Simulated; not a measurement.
**WO: magnetic order and moments**

This session on WO sets out to find which magnetic order is lowest.

Method: DFT PBEsol, scalar-relativistic, plane waves, PAW for the base; runs at other levels say so in their headings and inputs.

3 further runs of the same task are left out: 1 for a known fault of the program, 2 set aside as unsound or not needed. Runs told in other sessions of the task aren't counted.

### 1 The structure to begin with

It takes space group P6_3/mmc (No. 194, hexagonal). The conventional cell has a = 2.751 Å, b = 2.751 Å, c = 6.395 Å, α = 90.00°, β = 90.00°, γ = 120.00°. W (site symmetry -3m) is surrounded by 6 O at 2.25 Å. O (site symmetry -6m2) is surrounded by 6 W at 2.25 Å.

Structure file:

```cif
data_structure
_symmetry_space_group_name_H-M 'P6_3/mmc'
_symmetry_Int_Tables_number 194
_cell_length_a 2.7508
_cell_length_b 2.7508
_cell_length_c 6.3951
_cell_angle_alpha 90.000
_cell_angle_beta 90.000
_cell_angle_gamma 120.000
_cell_volume 41.91
loop_
_atom_site_label
_atom_site_type_symbol
_atom_site_symmetry_multiplicity
_atom_site_Wyckoff_symbol
_atom_site_fract_x
_atom_site_fract_y
_atom_site_fract_z
_atom_site_occupancy
W1 W 2 a 0.00000 0.00000 0.00000 1
O1 O 2 c 0.33333 0.66667 0.25000 1
```

It is the result of an earlier relaxation at this level (volume 10.48 Å³/atom; gap on the mesh: none (metal)).

This is a hypothetical structure, made by putting the elements on a prototype's sites.

### 2 Magnetic start with r2SCAN: no spin polarisation

Input file input.yaml:

```yaml
crystal:
  lattice:
    - [2.7507522835, 0.0, 0.0]
    - [-1.3753761418, 2.382221357, 0.0]
    - [0.0, 0.0, 6.3951040927]
  atoms:
    - { symbol: W, position: [0.0, 0.0, 0.0] }
    - { symbol: W, position: [0.0, 0.0, 0.5] }
    - { symbol: O, position: [0.3333333333, 0.6666666667, 0.25] }
    - { symbol: O, position: [0.6666666667, 0.3333333333, 0.75] }
basis:
  ecutwfc: 500
kpoints:
  mp_grid: { grid: [18, 18, 8] }
hamiltonian:
  xc: r2scan
scf:
  occupations: { method: gaussian, width: 0.1 }
  lower_state_search: "off"
output:
  forces: true
  stress: true
  eigenvalues: true
```

On the command line:

```sh
> dft run input.yaml --threads 1 --pin off --max-ram 2560MiB --backend cpu --events-out ev --progress --plain --runs-dir out
```

The program printed, cut to the lines that bear on the results:

```text
Warning: RAYON_NUM_THREADS=1 ignored (pool sized by the plan → 1); use --threads N
[...]
Pseudopotentials: kind: paw
Pseudopotential: W, paw, valence charge 14, recommended cutoff 500 eV (meta_gga), W.paw
Pseudopotential: O, paw, valence charge 6, recommended cutoff 500 eV (meta_gga), O.paw
Functional definition: r2SCAN
[...]
Crystal: 4 atoms, lattice volume = 41.906 Å³
Basis set: ecut = 500 eV, 1043 PW (Γ), exchange–correlation on 96×96×192 points (64 copies of the dense FFT grid, shifted against one another)
Bands: 24, of which v1, the nominal top of the filled ones, is band 20 counted from 1 (19 counted from 0)
Symmetry: 24 space group operations
Space group: P63/mmc (ITA 194), of the structure as read, at distance tolerance 3.5e-5 Å
k-points: 185 of 2592
[...]
SCF iter   1: F=-21928.473010 eV  HF=-21928.312173 eV  |F-HF|=1.61e-1  |Δ(HF+E_count)|=         —  Δρ=1.58e-2  dr2=7.00e-2  dr2_τ=2.46e-1  ethr=1.77e-3  ⟨swp⟩=5.2  Hψ=20301  notcnv=0
[...]
SCF iter   8: F=-21928.501734 eV  HF=-21928.501734 eV  |F-HF|=7.34e-9  |Δ(HF+E_count)|=   1.28e-7  Δρ=1.32e-5  dr2=4.13e-8  dr2_τ=2.40e-9  ethr=2.50e-10  ⟨swp⟩=6.0  Hψ=17138  notcnv=0
[...]
SCF converged after 8 iterations
Free energy (F): -21928.501734 eV
[...]
E sigma→0 (E₀):  -21928.497484 eV
Entropy (-TS):   -0.008500 eV (-2.125 meV/atom)
Fermi energy:    22.182226 eV
[...]
--- Forces (eV/Å), atoms counted from 1 ---
  atom   1  W     -0.00000000     0.00000000     0.00000000
  atom   2  W     -0.00000000     0.00000000     0.00000000
  atom   3  O     -0.00000000     0.00000000     0.00000000
  atom   4  O      0.00000000    -0.00000000     0.00000000
[...]
--- Stress (GPa, compression-positive) ---
        2.856473       0.000000       0.000000
        0.000000       2.856473       0.000000
        0.000000       0.000000       2.114735
  P = ⅓ Tr σ = 2.6092 GPa (26.092 kbar)
--- Band table (eV; the first three rows and the last of 185) ---
  k-point 0: bands = ["-55.3526", "-55.3431", "-19.6783", "-19.3596", "-18.1628", "-18.1628", "-18.1452", "-18.1452", "-2.4029", "-1.2618", "10.1584", "14.2831", "14.9244", "14.9868", "14.9868", "16.3523", "16.3523", "18.8474", "20.0869", "20.0869", "20.9390", "20.9390", "21.8242", "23.9202"]
[...]
```

It took 7.6 s on 1 thread of AMD EPYC 9R45 (Zen 5), shared host; peak memory 0.63 GiB.

Read-out: -5482.1244 eV/atom at zero smearing, pressure 2.61 GPa and no gap on the mesh.

### 3 Magnetic start with r2SCAN: large parallel starting moments

Edit input.yaml of step 2 so:

```diff
@@ -6,4 +6,4 @@
   atoms:
-    - { symbol: W, position: [0.0, 0.0, 0.0] }
-    - { symbol: W, position: [0.0, 0.0, 0.5] }
+    - { symbol: W, position: [0.0, 0.0, 0.0], spin: 2.5 }
+    - { symbol: W, position: [0.0, 0.0, 0.5], spin: 2.5 }
     - { symbol: O, position: [0.3333333333, 0.6666666667, 0.25] }
@@ -23 +23,4 @@
   eigenvalues: true
+  populations: true
+magnetization:
+  spin_polarized: true
```

On the command line:

```sh
> dft run input.yaml --threads 1 --pin off --max-ram 2560MiB --backend cpu --events-out ev --progress --plain --runs-dir out
```

The program printed, cut to the lines that bear on the results:

```text
Warning: RAYON_NUM_THREADS=1 ignored (pool sized by the plan → 1); use --threads N
[...]
[... 4 set-up lines as earlier in the session ...]
[...]
Crystal: 4 atoms, lattice volume = 41.906 Å³
Basis set: ecut = 500 eV, 1043 PW (Γ), exchange–correlation on 96×96×192 points (64 copies of the dense FFT grid, shifted against one another)
Bands: 27, of which v1, the nominal top of the filled ones, is band 20 counted from 1 (19 counted from 0)
[... 2 set-up lines as earlier in the session ...]
Magnetic group: BNS 194.263 (UNI 1493), of the structure as read, at distance tolerance 3.5e-5 Å
k-points: 185 of 2592
[...]
Starting moments: Σ|m| = 5 μB on 2 of 4 sites
[...]
WARN: the starting moments were not kept: the SCF closed with an absolute magnetisation of 4.5e-5 μB, where they sum to 5 μB in size (2 sites). That is at most 0.1 of that sum. Measured as dr2_m measures the in/out step, that magnetisation stands 2.6e-10 eV from none, at or under the [...]
Per-site moments (μB) at R_I (Å): [(1.1326789842939664e-5, 0.9295719744540974), (1.1326789842910033e-5, 0.9295719744540976), (-3.7566080431373322e-6, 0.9295719744540976), (-3.756608043058862e-6, 0.9295719744540974)]
Free energy (F): -21928.501734 eV
[...]
E sigma→0 (E₀):  -21928.497484 eV
Entropy (-TS):   -0.008501 eV (-2.125 meV/atom)
Fermi energy:    22.182202 eV
[...]
--- Forces (eV/Å), atoms counted from 1 ---
  atom   1  W      0.00000000     0.00000000     0.00000000
  atom   2  W     -0.00000000     0.00000000     0.00000000
  atom   3  O      0.00000000     0.00000000     0.00000000
  atom   4  O     -0.00000000     0.00000000     0.00000000
[...]
--- Stress (GPa, compression-positive) ---
        2.857130       0.000000       0.000000
       -0.000000       2.857130       0.000000
        0.000000       0.000000       2.115712
  P = ⅓ Tr σ = 2.6100 GPa (26.100 kbar)
--- Band table (eV; the first three rows and the last of 370) ---
[... band rows left out ...]
[...]
--- Löwdin populations: 4 sites ---
  site symbol       q [e]    m [muB]
     0      W     13.2592     0.0000
     1      W     13.2592     0.0000
     2      O      6.6517    -0.0000
     3      O      6.6517    -0.0000
  spilling = 0.004454 (of n_electrons = 40.000000)
```

Wall time 34 s (1 thread of AMD EPYC 9R45 (Zen 5), shared host); peak memory 0.77 GiB.

Result: -5482.1244 eV/atom at zero smearing, pressure 2.61 GPa and no gap on the mesh. The moments have vanished. The log warns that the starting moments were lost; that the state wasn't tested for a lower one.

### 4 The magnetic starts in order of energy with r2SCAN

All runs keep the base geometry. Energies are extrapolated to zero smearing. The moments by site are integrated in spheres around the atoms, sized by the neighbour distance.

| start | ends | energy above the lowest (meV/atom) | site moments (μB) | gap on the mesh (eV) | pressure (GPa) | CPU time |
| --- | --- | --- | --- | --- | --- | --- |
| no spin | non-magnetic (imposed) | 0.00 | none | metal | 2.6 | 7.6 s |
| large parallel starting moments | non-magnetic | 0.00 | none over 0.05 | metal | 2.6 | 35 s |

### 5 Results

```
                  quantity                                      value
magnetic state with r2SCAN  non-magnetic from all starts in the table
```

**Reading.** No start in the table with r2SCAN keeps a moment. Spin-orbit coupling is left out for W. A spin-polarised run here lost its starting moments, which speaks against magnetism, though one start doesn't rule it out.
